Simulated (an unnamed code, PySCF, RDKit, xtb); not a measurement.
# Solving CHBClF, step by step

Only the formula CHBClF is given. Aim: find the structure of lowest free energy at 200 K, then its properties.

Plan: many cheap relaxations first (GFN2-xTB), then density-functional screening, relaxation at PBE0-D4/def2-TZVP, vibrations and a final energy. The numbers are computed, not measured.

4 further runs of the same task are left out: 4 set aside as unsound or not needed.

## (1) Possible bonding patterns

All bonding patterns within simple valence rules are listed by program: one Lewis structure each, at most two rings and one unusual centre or charged pair. O–O, O–halogen and N–halogen bonds and N–N–N chains are not drawn. That gives 12 candidates.

```csv
label,SMILES,spin
c094,F/[C+]=[BH-]/Cl,singlet
c228,F/[BH-]=[C+]/Cl,singlet
c258,B=C(F)Cl,singlet
c260,F/B=C\Cl,singlet
c530,[B][C@H](F)Cl,triplet
c643,[B][C@H](F)Cl,singlet
c689,F/C=B/Cl,singlet
c731,F/[C+]=[BH-]\Cl,singlet
c755,F/C=B\Cl,singlet
c762,[CH+]=[B-](F)Cl,singlet
c764,F/B=C/Cl,singlet
c933,F/[BH-]=[C+]\Cl,singlet
```

Candidates are built by distance geometry, with a force field where one applies, in up to four conformers (letters a to d). 16 starts with atoms placed at random are added, to find patterns that the rules miss.

## (2) First filter: tight binding

All 28 starts are relaxed the same way. One of them, c933a (enumerated, embedded by distance geometry and UFF), in full:

Input file start.xyz:

```xyz
5
c933a
C     -0.862431     0.937948     0.486018
B     -0.682307    -0.193071    -0.138081
Cl    -1.131857     2.455532     1.364898
F     -0.939520    -1.479990     0.495183
H     -0.326444    -0.227132    -1.299035
```

Command:

```sh
$ xtb start.xyz --gfn 2 --opt
```

Standard output (excerpt; [...] marks lines left out):

```text
* xtb version 6.7.1
[...]
          :  # basis functions                  23          :
[...]
          :  # electrons                        22          :
[...]
          :  Hamiltonian                  GFN2-xTB          :
[...]
          :  net charge                          0          :
          :  unpaired electrons                  0          :
[...]
   *** convergence criteria satisfied after 15 iterations ***
[...]
   *** GEOMETRY OPTIMIZATION CONVERGED AFTER 11 ITERATIONS ***
[...]
   *** convergence criteria satisfied after 3 iterations ***
[...]
         ::                     SUMMARY                     ::
         :::::::::::::::::::::::::::::::::::::::::::::::::::::
         :: total energy             -13.097810709716 Eh    ::
         :: gradient norm              0.000399214324 Eh/a0 ::
         :: HOMO-LUMO gap              1.104673294625 eV    ::
         ::.................................................::
         :: SCC energy               -13.176357889705 Eh    ::
         :: -> isotropic ES            0.039022495773 Eh    ::
         :: -> anisotropic ES          0.002986252223 Eh    ::
         :: -> anisotropic XC         -0.001121253063 Eh    ::
         :: -> dispersion             -0.002025672905 Eh    ::
         :: repulsion energy           0.078547179989 Eh    ::
         :: add. restraining           0.000000000000 Eh    ::
         :: total charge              -0.000000000000 e     ::
         :::::::::::::::::::::::::::::::::::::::::::::::::::::
[...]
        11        2.0000           -0.3662860              -9.9672 (HOMO)
        12                         -0.3256900              -8.8625 (LUMO)
[...]
     #   Z          covCN         q      C6AA      α(0)
     1   6 C        1.801    -0.040    32.272     9.181
     2   5 B        2.564     0.280    18.090     7.276
     3  17 Cl       0.895     0.030    98.274    15.166
     4   9 F        0.722    -0.283    12.132     4.113
     5   1 H        0.933     0.012     2.858     2.643
[...]
     #   Z sym  total        # sym  WBO       # sym  WBO       # sym  WBO
 ---------------------------------------------------------------------------
     1   6 C    3.305 --     2 B    1.660     3 Cl   1.390     5 H    0.161
     2   5 B    3.531 --     1 C    1.660     4 F    1.002     5 H    0.776
     3  17 Cl   1.559 --     1 C    1.390
     4   9 F    1.125 --     2 B    1.002
     5   1 H    1.000 --     2 B    0.776     1 C    0.161
 ---------------------------------------------------------------------------
[...]
molecular dipole:
                 x           y           z       tot (Debye)
 q only:        0.078       0.765      -0.177
   full:        0.076       1.065      -0.147       2.740
molecular quadrupole (traceless):
[...]
          | TOTAL ENERGY              -13.097810709716 Eh   |
          | GRADIENT NORM               0.000399214324 Eh/α |
          | HOMO-LUMO GAP               1.104673294625 eV   |
           -------------------------------------------------
[...]
```

## (3) The minima found

28 of the 28 relaxations converged; 14 ended on a minimum already found. 14 distinct structures remain:

| label | start | SMILES after | spin | energy (kcal/mol) | note |
| --- | --- | --- | --- | --- | --- |
| c260a | drawn and random | F/B=C\Cl | singlet | 0.0 |  |
| c755a | drawn and random | F/C=B\Cl | singlet | 8.5 |  |
| c230 | random and drawn | FB[C]Cl | singlet | 24.0 |  |
| c038 | random and drawn | B=C(F)Cl | singlet | 32.9 |  |
| c725 | random | [F][C]1[BH][Cl]1 ‡ | singlet | 33.8 |  |
| c094a | drawn | F/[C+]=[BH-]/Cl | singlet | 39.2 |  |
| c117 | random | [F][B][C][ClH] ‡ | singlet | 68.9 |  |
| c643a | drawn | [F][CH]1[B][Cl]1 ‡ | singlet | 72.9 | bonds changed |
| c623 | random | [CH][B][Cl].[F] ‡ | singlet | 83.4 | fell apart |
| c222 | random | B#CCl.F | singlet | 107.6 | fell apart |
| c158 | random | [B][F].[CH][Cl] ‡ | singlet | 111.4 | fell apart |
| c475 | random | [C][B][Cl].[FH] ‡ | singlet | 120.6 | fell apart |
| c530a | drawn | [B][C@H](F)Cl | triplet | 123.4 |  |
| c587 | random | [CH][F][B][Cl] ‡ | singlet | 129.5 |  |

‡ marks the bonded skeleton alone, with all bonds drawn single: no Lewis structure was assigned that passes a check against the bond lengths.

GFN2-xTB has no spin polarisation, so it can't rank spin states and is rough for open shells.

## (4) Single points on the low minima

A choice of the minima (the low ones first, few conformers of a pattern, up to a cap) and the lowest that fell apart get a single point at r2SCAN-D4/def2-SVP on the tight-binding geometry, and one at HF/STO-3G for comparison. The lowest singlets are also tried as triplets at the same geometry (label ending in t). The first, c260a:

Input file input.yaml:

```yaml
crystal:
  periodic: [false, false, false]
  atoms:
    - {symbol: C, position_ang: [0.298095, 1.951195, -0.124723]}
    - {symbol: B, position_ang: [-1.067950, 2.044073, -0.350238]}
    - {symbol: Cl, position_ang: [1.514381, 2.774911, -1.090312]}
    - {symbol: F, position_ang: [-2.337254, 2.106161, -0.529435]}
    - {symbol: H, position_ang: [0.756908, 1.371314, 0.658664]}
basis:
  gaussian:
    orbitals: def2-SVP
magnetization:
  spin_polarized: false
  initial_magnetization: 0
hamiltonian:
  xc: {name: r2SCAN}
  dispersion: d4
scf:
  lower_state_search: "off"
```

Command:

```sh
$ dft run input.yaml --threads 2 --pin off --max-ram 4350MiB --events-out events.jsonl --progress --plain --runs-dir runs
```

Standard output (excerpt; [...] marks lines left out):

```text
Warning: RAYON_NUM_THREADS=2 ignored (pool sized by the plan → 2); use --threads N
Functional definition: r2SCAN
  name "r2SCAN"
[...]
713 factors; their error is unknown
[...]
mean field -16957.82436620 eV, -623.1885510318 hartree, gradient 6.6e-6 eV, S^2 0.000000; 0 other end points of the search recorded, 0 dependent functions left out
reference -16957.82437329 eV, -623.1885512921 hartree; 19, 19 occupied and 46, 46 virtual orbitals, 713 factors
Total energy: -16957.84490146 eV, -623.1893056886 hartree
Checks for a lower state left out: stability, starts, cluster_reference, orbital_swaps, neighbouring_geometries, increment
```

It took 3.3 s on 2 threads of AMD EPYC (Zen 3), shared host.

Relative energies in kcal/mol, each column from its lowest structure that stays in one piece:

| label | SMILES | spin | GFN2-xTB | HF/STO-3G | r2SCAN-D4/def2-SVP |
| --- | --- | --- | --- | --- | --- |
| c260a | F/B=C\Cl | singlet | 0.0 | 0.0 | 0.0 |
| c755a | F/C=B\Cl | singlet | 8.5 | 24.8 | 18.7 |
| c230 | FB[C]Cl | singlet | 24.0 | 47.6 | 33.3 |
| c230t | FB[C]Cl | triplet | – | – | 34.5 |
| c260at | F/B=C\Cl | triplet | – | – | 48.1 |
| c038 | B=C(F)Cl | singlet | 32.9 | 47.9 | 51.4 |
| c755at | F/C=B\Cl | triplet | – | – | 53.8 |
| c623 | [CH][B][Cl].[F] ‡ | singlet | 83.4 | 224.1 | 119.9 |

‡ marks the bonded skeleton alone, with all bonds drawn single: no Lewis structure was assigned that passes a check against the bond lengths.

## (5) Relaxing the best candidates

3 candidates are relaxed at PBE0-D4/def2-TZVP (chosen among the lowest in one piece). The first, c260a:

Input file input.yaml:

```yaml
basis:
  gaussian:
    orbitals: def2-TZVP
crystal:
  periodic: [false, false, false]
  atoms:
    - symbol: C
      position_ang: [0.298095, 1.951195, -0.124723]
    - symbol: B
      position_ang: [-1.067950, 2.044073, -0.350238]
    - symbol: Cl
      position_ang: [1.514381, 2.774911, -1.090312]
    - symbol: F
      position_ang: [-2.337254, 2.106161, -0.529435]
    - symbol: H
      position_ang: [0.756908, 1.371314, 0.658664]
hamiltonian:
  xc: pbe0
  dispersion: d4
scf:
  lower_state_search: "off"
relax:
  f_tol: 0.003
```

Command:

```sh
$ dft run input.yaml --threads 2 --pin off --max-ram 4350MiB --events-out events.jsonl --progress --plain --runs-dir runs
```

Standard output (excerpt; [...] marks lines left out):

```text
Warning: RAYON_NUM_THREADS=2 ignored (pool sized by the plan → 2); use --threads N
[...]
Functional definition: PBE0
  name "PBE0"
[...]
817 factors; their error is unknown
[...]
mean field -16961.59028673 eV, -623.3269460584 hartree, gradient 2.3e-6 eV, S^2 0.000000; 0 other end points of the search recorded, 0 dependent functions left out
[...]
reference -16961.59031313 eV, -623.3269470287 hartree; 19, 19 occupied and 117, 117 virtual orbitals, 817 factors
relax step   1: F+E_penalty+E_count = -16961.66469296 eV  Δ(F+E_penalty+E_count) = +0.000e0 eV  max|allowed force component| = 5.103e-1 eV/Å  Δτ_max = 0.0000 Å  (16 SCF iters, accepted)
[...]
relax step   3: F+E_penalty+E_count = -16961.54314718 eV  Δ(F+E_penalty+E_count) = +1.382e-1 eV  max|allowed force component| = 1.447e0 eV/Å  Δτ_max = 0.1906 Å  (27 SCF iters, rejected (line search))
[...]
relax step   9: F+E_penalty+E_count = -16961.68882200 eV  Δ(F+E_penalty+E_count) = -4.604e-6 eV  max|allowed force component| = 3.615e-3 eV/Å  Δτ_max = 0.0012 Å  (23 SCF iters, accepted)
[...]
relax step  10: F+E_penalty+E_count = -16961.68882294 eV  Δ(F+E_penalty+E_count) = -9.353e-7 eV  max|allowed force component| = 1.068e-3 eV/Å  Δτ_max = 0.0004 Å  (12 SCF iters, accepted)
Total energy: -16961.68884936 eV, -623.3305681685 hartree
Atom 0 at     0.316903     1.938432    -0.106087 Å, force     0.000030     0.000592    -0.000771 eV/Å
Atom 1 at    -1.045362     2.038815    -0.342055 Å, force    -0.000852     0.000245    -0.000358 eV/Å
Atom 2 at     1.442310     2.790684    -1.117180 Å, force    -0.000317    -0.000340     0.000414 eV/Å
Atom 3 at    -2.301584     2.130935    -0.559064 Å, force     0.000071     0.000013    -0.000024 eV/Å
Atom 4 at     0.751912     1.348787     0.688342 Å, force     0.001068    -0.000509     0.000739 eV/Å
Dipole moment:    -0.322168    -0.142635     0.158755 e Å
Checks for a lower state left out: stability, starts, cluster_reference, orbital_swaps, neighbouring_geometries, increment
```

Run time: 67 s. Hardware: 2 threads of AMD EPYC (Zen 3), shared host.

Energy change by step (eV): 0.0000, -0.0166, 0.1215, -0.0037, -0.0202, -0.0234, -0.0241, -0.0241, -0.0241, -0.0241.

After the run. Bond lengths: C1–B2 1.386 Å, C1–Cl3 1.736 Å, B2–F4 1.278 Å, C1–H5 1.081 Å. Angles: C1–B2–F4 180.0°, B2–C1–Cl3 120.2°, B2–C1–H5 124.1°, Cl3–C1–H5 115.8°.

## (6) The relaxed candidates

```
label     spin  r2SCAN-D4/def2-SVP (kcal/mol)  PBE0-D4/def2-TZVP, relaxed (kcal/mol)     time                   note
c260a  singlet                            0.0                                    0.0     67 s                       
 c230  singlet                           33.3                                    0.0  2.8 min  same minimum as c260a
c755a  singlet                           18.7                                   19.1     52 s
```

c260a: Bond lengths: C1–B2 1.386 Å, C1–Cl3 1.736 Å, B2–F4 1.278 Å, C1–H5 1.081 Å. Angles: C1–B2–F4 180.0°, B2–C1–Cl3 120.2°, B2–C1–H5 124.1°, Cl3–C1–H5 115.8°.

c230: Bond lengths: C1–B2 1.386 Å, C1–Cl3 1.736 Å, B2–F4 1.278 Å, C1–H5 1.081 Å. Angles: C1–B2–F4 180.0°, B2–C1–Cl3 120.1°, B2–C1–H5 124.1°, Cl3–C1–H5 115.8°.

c755a: Bond lengths: C1–B2 1.396 Å, B2–Cl3 1.673 Å, C1–F4 1.351 Å, C1–H5 1.086 Å. Angles: C1–B2–Cl3 176.4°, B2–C1–F4 124.9°, B2–C1–H5 121.5°, F4–C1–H5 113.6°.

## (7) Vibrations and thermal terms

The lowest few in one piece go on as finalists. Harmonic vibrations at PBE0-D4/def2-TZVP test each finalist and give the zero-point energy and the thermal terms. The first, c260a:

Input file input.yaml:

```yaml
basis:
  gaussian: {orbitals: def2-TZVP}
crystal:
  periodic: [false, false, false]
  atoms:
    - {symbol: C, position_ang: [0.316903, 1.938432, -0.106087]}
    - {symbol: B, position_ang: [-1.045362, 2.038815, -0.342055]}
    - {symbol: Cl, position_ang: [1.442310, 2.790684, -1.117180]}
    - {symbol: F, position_ang: [-2.301584, 2.130935, -0.559064]}
    - {symbol: H, position_ang: [0.751912, 1.348787, 0.688342]}
total_charge: 0
scf: {lower_state_search: "off"}
hamiltonian: {xc: pbe0, dispersion: d4}
phonons: {}
```

Command:

```sh
$ dft run input.yaml --threads 2 --pin off --max-ram 4350MiB --events-out events.jsonl --progress --plain --runs-dir runs
```

Standard output (excerpt; [...] marks lines left out):

```text
Warning: RAYON_NUM_THREADS=2 ignored (pool sized by the plan → 2); use --threads N
[... 2 set-up lines as earlier in the session ...]
[...]
817 factors; their error is unknown
[...]
mean field -16961.61373016 eV, -623.3278075887 hartree, gradient 2.3e-6 eV, S^2 0.000000; 0 other end points of the search recorded, 0 dependent functions left out
[...]
reference -16961.61375659 eV, -623.3278085601 hartree; 19, 19 occupied and 117, 117 virtual orbitals, 817 factors
[...]
817 factors; their error is unknown
mean field -16961.61353160 eV, -623.3278002918 hartree, gradient 1.4e-6 eV, S^2 0.000000; 0 other end points of the search recorded, 0 dependent functions left out
[...]
reference -16961.61355804 eV, -623.3278012635 hartree; 19, 19 occupied and 117, 117 virtual orbitals, 817 factors
[...]
817 factors; their error is unknown
[...]
reference -16961.61369117 eV, -623.3278061559 hartree; 19, 19 occupied and 117, 117 virtual orbitals, 817 factors
Total energy: -16961.68884942 eV, -623.3305681706 hartree
Atom 0 at     0.316903     1.938432    -0.106087 Å, force     0.000037     0.000592    -0.000769 eV/Å
Atom 1 at    -1.045362     2.038815    -0.342055 Å, force    -0.000857     0.000251    -0.000367 eV/Å
Atom 2 at     1.442310     2.790684    -1.117180 Å, force    -0.000320    -0.000345     0.000418 eV/Å
Atom 3 at    -2.301584     2.130935    -0.559064 Å, force     0.000072     0.000009    -0.000019 eV/Å
Atom 4 at     0.751912     1.348787     0.688342 Å, force     0.001067    -0.000507     0.000736 eV/Å
Dipole moment:    -0.322168    -0.142635     0.158755 e Å
Vibrations: 113.99 362.89 513.89 554.12 737.27 986.88 1185.11 1851.50 3230.73 cm⁻¹, zero-point energy 0.591179 eV
Checks for a lower state left out: stability, starts, cluster_reference, orbital_swaps, neighbouring_geometries, increment
```

Run time: 2.5 min. Hardware: 2 threads of AMD EPYC (Zen 3), shared host.

## (8) Thermal terms of the finalists

At 200 K and 1 atm, ideal gas, rigid rotor and harmonic oscillator:

```csv
label,SMILES,spin,point group,lowest mode (cm⁻¹),zero-point (kcal/mol),G − E (kcal/mol)
c260a,F/B=C\Cl,singlet,Cs,114,13.6,2.8
c755a,F/C=B\Cl,singlet,Cs,148,13.6,2.9
```

## (9) Energies at the top level

Single points at CCSD(T)/def2-TZVPP on the refined geometries decide the order.

c260a, CCSD(T)/def2-TZVPP:

Edit input.yaml of step 7 so:

```diff
@@ -1,3 +1 @@
-basis:
-  gaussian: {orbitals: def2-TZVP}
 crystal:
@@ -10,5 +8,7 @@
     - {symbol: H, position_ang: [0.751912, 1.348787, 0.688342]}
-total_charge: 0
-scf: {lower_state_search: "off"}
-hamiltonian: {xc: pbe0, dispersion: d4}
-phonons: {}
+basis:
+  gaussian:
+    orbitals: def2-TZVPP
+correlation:
+  method: ccsd_t
+  frozen_orbitals: {F: 1, B: 1, C: 1, Cl: 5, H: 0}
```

Command:

```sh
$ dft run input.yaml --threads 2 --pin off --max-ram 4350MiB --events-out events.jsonl --progress --plain --runs-dir runs
```

Standard output (excerpt; [...] marks lines left out):

```text
Warning: RAYON_NUM_THREADS=2 ignored (pool sized by the plan → 2); use --threads N
Functional definition: HF
  name "HF"
[...]
928 factors; integrals over basis functions are off by at most 1.3e-3 eV
[...]
mean field -16929.03955231 eV, -622.1307286324 hartree, gradient 2.0e-6 eV, S^2 0.000000; 0 other end points of the search recorded, 0 dependent functions left out
8 core orbitals not correlated: weight in the atoms' cores, before any rotation towards them, 1.000 or more for the frozen orbitals, at most 0.000 for the correlated occupied ones
reference -16929.03955231 eV, -622.1307286324 hartree; 11, 11 occupied and 130, 130 virtual orbitals, 928 factors
second order -18.45884422 eV of doubles, -0.00000000 eV of singles
cycle   1  -18.67266362 eV  change   -2.1e-1 eV  update   9.2e-2
[...]
cycle  10  -19.17505825 eV  change    5.9e-6 eV  update   8.0e-6
perturbative correction -0.77612651 eV, -0.0285221231 hartree
Total energy: -16948.99073708 eV, -622.8639211490 hartree
```

It took 52 s on 2 threads of AMD EPYC (Zen 3), shared host; peak memory 0.98 GiB.

## (10) c755a at CCSD(T)/def2-TZVPP

Input file input.yaml:

```yaml
crystal:
  periodic: [false, false, false]
  atoms:
    - {symbol: C, position_ang: [1.702578, -2.237905, -0.040866]}
    - {symbol: B, position_ang: [1.271692, -1.138395, -0.784848]}
    - {symbol: Cl, position_ang: [0.853174, 0.190035, -1.712403]}
    - {symbol: F, position_ang: [0.915751, -2.982127, 0.767082]}
    - {symbol: H, position_ang: [2.735769, -2.572480, -0.069106]}
basis:
  gaussian: {orbitals: def2-TZVPP}
correlation: {method: ccsd_t, frozen_orbitals: {F: 1, B: 1, C: 1, Cl: 5, H: 0}}
```

Command:

```sh
$ dft run input.yaml --threads 2 --pin off --max-ram 4350MiB --events-out events.jsonl --progress --plain --runs-dir runs
```

Standard output (excerpt; [...] marks lines left out):

```text
Warning: RAYON_NUM_THREADS=2 ignored (pool sized by the plan → 2); use --threads N
[... 2 set-up lines as earlier in the session ...]
[...]
928 factors; integrals over basis functions are off by at most 7.9e-4 eV
[...]
mean field -16928.12328162 eV, -622.0970563054 hartree, gradient 1.5e-6 eV, S^2 0.000000; 0 other end points of the search recorded, 0 dependent functions left out
8 core orbitals not correlated: weight in the atoms' cores, before any rotation towards them, 1.000 or more for the frozen orbitals, at most 0.000 for the correlated occupied ones
reference -16928.12328162 eV, -622.0970563054 hartree; 11, 11 occupied and 130, 130 virtual orbitals, 928 factors
second order -18.44169839 eV of doubles, -0.00000000 eV of singles
cycle   1  -18.71841800 eV  change   -2.8e-1 eV  update   9.4e-2
[...]
cycle  10  -19.23018771 eV  change   -1.1e-5 eV  update   1.1e-5
perturbative correction -0.79313727 eV, -0.0291472570 hartree
Total energy: -16948.14660659 eV, -622.8328999260 hartree
```

Run time: 56 s. Hardware: 2 threads of AMD EPYC (Zen 3), shared host; peak memory 0.98 GiB.

## (11) Free energies and the winner

Energies in kcal/mol from c260a; G adds the thermal terms to the CCSD(T)/def2-TZVPP energy. The columns left of the relaxed level are at the tight-binding geometries.

```csv
label,SMILES,spin,GFN2-xTB,HF/STO-3G,r2SCAN-D4/def2-SVP,PBE0-D4/def2-TZVP,HF/def2-TZVPP,MP2/def2-TZVPP,CCSD(T)/def2-TZVPP,G,share at equilibrium,T1
c260a,F/B=C\Cl,singlet,0.0,0.0,0.0,0.0,0.0,0.0,0.0,0.0,100.0 %,0.013
c755a,F/C=B\Cl,singlet,8.5,24.8,18.7,19.1,21.1,21.5,19.5,19.5,< 0.1 %,0.013
```

Lowest found: c260a, `F/B=C\Cl`, a singlet of point group Cs. Bond lengths: C1–B2 1.386 Å, C1–Cl3 1.736 Å, B2–F4 1.278 Å, C1–H5 1.081 Å. Angles: C1–B2–F4 180.0°, B2–C1–Cl3 120.2°, B2–C1–H5 124.1°, Cl3–C1–H5 115.8°.

```xyz
5

C     0.3169    1.9384   -0.1061
B    -1.0454    2.0388   -0.3421
Cl    1.4423    2.7907   -1.1172
F    -2.3016    2.1309   -0.5591
H     0.7519    1.3488    0.6883
```

## (12) Density, orbitals and dipole (PBE0/def2-TZVPD)

Input file input.yaml:

```yaml
crystal:
  periodic: [false, false, false]
  atoms:
    - {symbol: C, position_ang: [0.316903, 1.938432, -0.106087]}
    - {symbol: B, position_ang: [-1.045362, 2.038815, -0.342055]}
    - {symbol: Cl, position_ang: [1.442310, 2.790684, -1.117180]}
    - {symbol: F, position_ang: [-2.301584, 2.130935, -0.559064]}
    - {symbol: H, position_ang: [0.751912, 1.348787, 0.688342]}
basis:
  gaussian:
    orbitals: def2-TZVPD
hamiltonian:
  xc: {name: PBE0}
output: {forces: true, orbitals: {seedname: orbitals}}
```

Command:

```sh
$ dft run input.yaml --threads 2 --pin off --max-ram 4350MiB --events-out events.jsonl --progress --plain --runs-dir runs
```

Standard output (excerpt; [...] marks lines left out):

```text
Warning: RAYON_NUM_THREADS=2 ignored (pool sized by the plan → 2); use --threads N
[... 2 set-up lines as earlier in the session ...]
[...]
895 factors; their error is unknown
[...]
mean field -16961.65301058 eV, -623.3292511173 hartree, gradient 5.2e-5 eV, S^2 0.000000; 0 other end points of the search recorded, 0 dependent functions left out
[...]
reference -16961.65305503 eV, -623.3292527511 hartree; 19, 19 occupied and 150, 150 virtual orbitals, 895 factors
Total energy: -16961.65305503 eV, -623.3292527511 hartree
Atom 0 at     0.316903     1.938432    -0.106087 Å, force     0.018614     0.005545    -0.005704 eV/Å
Atom 1 at    -1.045362     2.038815    -0.342055 Å, force    -0.017122    -0.003215     0.002831 eV/Å
Atom 2 at     1.442310     2.790684    -1.117180 Å, force     0.004068     0.000635    -0.000502 eV/Å
Atom 3 at    -2.301584     2.130935    -0.559064 Å, force    -0.005942     0.001122    -0.001925 eV/Å
Atom 4 at     0.751912     1.348787     0.688342 Å, force     0.000382    -0.004088     0.005300 eV/Å
Dipole moment:    -0.328494    -0.142891     0.158591 e Å
```

It took 9.4 s on 2 threads of AMD EPYC (Zen 3), shared host.

(Part 1 of 2 ends here.)
